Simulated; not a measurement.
**Hs³⁺ in [Rn] 5f14 6d4 7s0.5 6f0.5: an all-electron calculation**

Wanted: eigenvalues, radial structure and energy terms of the hassium ion Hs3+.

The numbers are computed with a radial shooting solver on a logarithmic mesh, Libxc functionals (scalar-relativistic Kohn-Sham, r2SCAN, spin-unpolarised, spherical densities, finite nucleus), except any that are marked as measured or tabulated.

## Step 1: The atom as given

* element: hassium (Z = 108)
* charge: +3
* electrons: 105
* configuration: [Rn] 5f14 6d4 7s0.5 6f0.5
* nuclear rms radius: 5.9666 fm

In the logs a row gives level, spin channel, occupation and eigenvalue; Etot, Ekin, Encl (electron-nucleus), Eh (Hartree) and Exc are energies, all in hartree; err is the last residual, it the number of iterations.

## Step 2: The calculation

The run's settings:

```text
Z 108
configuration [Rn] 5f14 6d4 7s0.5 6f0.5 7p0 7d0 7f0
relativity scalar-relativistic
functional r2scan,r2scan
spin unpolarised
nucleus finite rms 5.9666 fm
c 137.035999084
```

Launch:

```
$ python run_ks.py task.json out
```

This one command runs every case of the session in turn.

Standard output:

```text
1s      1   2.0000       -6406.71319577
2s      1   2.0000       -1283.65608402
2p      1   6.0000        -989.19999059
3s      1   2.0000        -341.91632824
3p      1   6.0000        -262.71229984
3d      1  10.0000        -210.65402336
4s      1   2.0000         -96.67272272
4p      1   6.0000         -70.94922279
4d      1  10.0000         -51.02769532
4f      1  14.0000         -31.99323511
5s      1   2.0000         -24.93687123
5p      1   6.0000         -16.54402866
5d      1  10.0000          -9.41997560
5f      1  14.0000          -2.85589006
6s      1   2.0000          -5.15264725
6p      1   6.0000          -2.99965262
6d      1   4.0000          -1.30779938
7s      1   0.5000          -1.25708059
6f      1   0.5000          -0.41302136
7p      1   0.0000          -0.82156067
7d      1   0.0000          -0.48424578
7f      1   0.0000          -0.23736620
Etot -42527.96048087515
Ekin 54625.62889485402
Encl -111724.21208657115
Eh 15205.51419655374
Exc -634.8914857117597
err 6.229164006706321e-06
it 11
```

Residual by iteration: 2.9e+01, 1.5e+01, 2.1e+00, 6.8e-01, 1.4e-01, 3.1e-02, 1.0e-02, 2.6e-04, 4.6e-05, 6.2e-06, 6.2e-06.

## Step 3: Radial structure

From the orbitals of this run (lengths in bohr):

| level | occupation | energy (eV) | <r> | outermost maximum (interpolated) | 90 % within | nodes |
| --- | --- | --- | --- | --- | --- | --- |
| 1s | 2 | -174336 | 0.01051 | 0.00580 | 0.0199 | 0 |
| 2s | 2 | -34930 | 0.04407 | 0.0368 | 0.0696 | 1 |
| 2p | 6 | -26918 | 0.04358 | 0.0335 | 0.0717 | 0 |
| 3s | 2 | -9304.0 | 0.1146 | 0.106 | 0.169 | 2 |
| 3p | 6 | -7148.8 | 0.1231 | 0.113 | 0.185 | 1 |
| 3d | 10 | -5732.2 | 0.1133 | 0.0936 | 0.175 | 0 |
| 4s | 2 | -2630.6 | 0.2448 | 0.235 | 0.350 | 3 |
| 4p | 6 | -1930.6 | 0.2716 | 0.259 | 0.391 | 2 |
| 4d | 10 | -1388.5 | 0.2806 | 0.262 | 0.413 | 1 |
| 4f | 14 | -870.58 | 0.2679 | 0.222 | 0.408 | 0 |
| 5s | 2 | -678.57 | 0.4891 | 0.472 | 0.688 | 4 |
| 5p | 6 | -450.19 | 0.5609 | 0.535 | 0.794 | 3 |
| 5d | 10 | -256.33 | 0.6370 | 0.590 | 0.919 | 2 |
| 6s | 2 | -140.21 | 1.026 | 0.955 | 1.45 | 5 |
| 6p | 6 | -81.625 | 1.277 | 1.16 | 1.82 | 4 |
| 5f | 14 | -77.713 | 0.7981 | 0.668 | 1.22 | 1 |
| 6d | 4 | -35.587 | 1.781 | 1.52 | 2.63 | 3 |
| 7s | 0.5 | -34.207 | 2.362 | 2.16 | 3.35 | 6 |
| 7p | 0 | -22.356 | 3.114 | 2.84 | 4.42 | 5 |
| 7d | 0 | -13.177 | 4.520 | 4.20 | 6.39 | 4 |
| 6f | 0.5 | -11.239 | 4.093 | 3.54 | 6.11 | 2 |

The radial density on a logarithmic grid:

| r (bohr) | 4πr²ρ (e/bohr) |
| --- | --- |
| 0.000644 | 33.84 |
| 0.00105 | 57.25 |
| 0.00172 | 91.46 |
| 0.00281 | 131.4 |
| 0.00461 | 162.6 |
| 0.00751 | 162.3 |
| 0.0123 | 141.9 |
| 0.0201 | 171.5 |
| 0.0327 | 223.7 |
| 0.0538 | 179.5 |
| 0.0876 | 218.0 |
| 0.144 | 157.5 |
| 0.234 | 170.0 |
| 0.385 | 71.00 |
| 0.627 | 61.49 |
| 1.02 | 24.92 |
| 1.68 | 7.265 |
| 2.73 | 1.097 |
| 4.49 | 0.1407 |

Electron localisation function: r (bohr), ELF and a bar.

```
 0.000464  1.00 ##############################
 0.000756  1.00 ##############################
  0.00124  1.00 ##############################
  0.00202  1.00 ##############################
  0.00332  0.99 ##############################
  0.00541  0.97 #############################
  0.00889  0.71 #####################
   0.0145  0.33 ##########
   0.0236  0.63 ###################
   0.0387  0.69 #####################
   0.0631  0.36 ###########
    0.104  0.69 #####################
    0.169  0.35 ###########
    0.277  0.67 ####################
    0.451  0.41 ############
    0.736  0.54 ################
     1.21  0.52 ###############
     1.97  0.30 #########
     3.23  0.03 #
     5.26  0.00
```

Slater integrals of the outer shells (eV):

| integral | shells | value |
| --- | --- | --- |
| F0 | 6f, 6f | 5.998 |
| F2 | 6f, 6f | 3.189 |
| F4 | 6f, 6f | 2.095 |
| F6 | 6f, 6f | 1.537 |
| F0 | 6f, 7s | 7.232 |
| G3 | 6f, 7s | 2.008 |
| F0 | 6f, 6d | 7.497 |
| F2 | 6f, 6d | 2.402 |
| F4 | 6f, 6d | 1.250 |
| G1 | 6f, 6d | 1.824 |

X-ray form factor f at sin θ/λ (1/Å): 0.05: 103.92, 0.15: 97.08, 0.25: 87.65, 0.4: 73.93, 0.6: 59.82, 1: 42.67, 1.5: 31.16.

## Step 4: What came out

```
                        quantity                value
                    total energy  -42527.9605 hartree
exchange-correlation share of it               1.49 %
                            −T/E               1.2845
          highest occupied level       6f, -11.239 eV
    most extended occupied level  6f, <r> = 4.09 bohr
 radius at density 0.001 e/bohr³            4.02 bohr
    maxima of the radial density                    5
```

**Reading.** The radial density shows 5 maxima for 7 occupied principal shells; where shells overlap, one shows as a shoulder or not at all. Relativity lifts −T/E to 1.284. This is not the tabulated ground configuration, so its levels and sizes aren't those of the ground state, and no measured value stands beside it.

The run behind this needed 0.18 s on one thread (processor not recorded).
